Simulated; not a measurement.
# SnCl2: the cost of one run

Computed with an electronic-structure code (DFT PBE, scalar-relativistic, plane waves, PAW, unless a step's input says otherwise).

## Step 1: The structure to begin with

The structure is hexagonal, space group P6/mmm (No. 191). Conventional cell: a = 4.794 Å, b = 4.794 Å, c = 4.204 Å, α = 90.00°, β = 90.00°, γ = 120.00°. Sn (site symmetry 6/mmm) has 6 Cl at 2.77 Å in its first shell of neighbours. Cl (site symmetry -6m2) is surrounded by 3 Sn at 2.77 Å and 3 Cl at 2.77 Å.

Coordinates:

```
Sn Cl
1.0
     4.79386    0.00000    0.00000
    -2.39693    4.15161    0.00000
     0.00000    0.00000    4.20450
Sn Cl
1 2
Direct
  0.00000 0.00000 0.50000
  0.33333 0.66667 0.50000
  0.66667 0.33333 0.50000
```

A structure generator made this guess: random cell by space group and Wyckoff sites (P6/mmm, No. 191). Its size is a rough estimate.

## Step 2: The guess as it stands, on a coarse mesh

input.yaml reads:

```yaml
crystal:
  lattice:
    - [4.79386097, 0.0, 0.0]
    - [-2.39693048, 4.15160538, 0.0]
    - [0.0, 0.0, 4.20449709]
  atoms:
    - { symbol: Sn, position: [0.0, 0.0, 0.5] }
    - { symbol: Cl, position: [0.33333333, 0.66666667, 0.5] }
    - { symbol: Cl, position: [0.66666667, 0.33333333, 0.5] }
basis:
  ecutwfc: 420
kpoints:
  mp_grid: { grid: [6, 6, 4] }
hamiltonian:
  xc: pbe
scf:
  occupations: { method: gaussian, width: 0.1 }
  lower_state_search: "off"
output:
  forces: true
  stress: true
  eigenvalues: true
```

Run with:

```sh
> dft run input.yaml --threads 1 --pin off --max-ram 2560MiB --backend cpu --events-out ev --progress --plain --runs-dir out
```

What time and memory should one allow on 1 thread of Intel Xeon Platinum 8488C (Sapphire Rapids), shared host?

About 1.6 s, with a peak of 0.4 GiB.
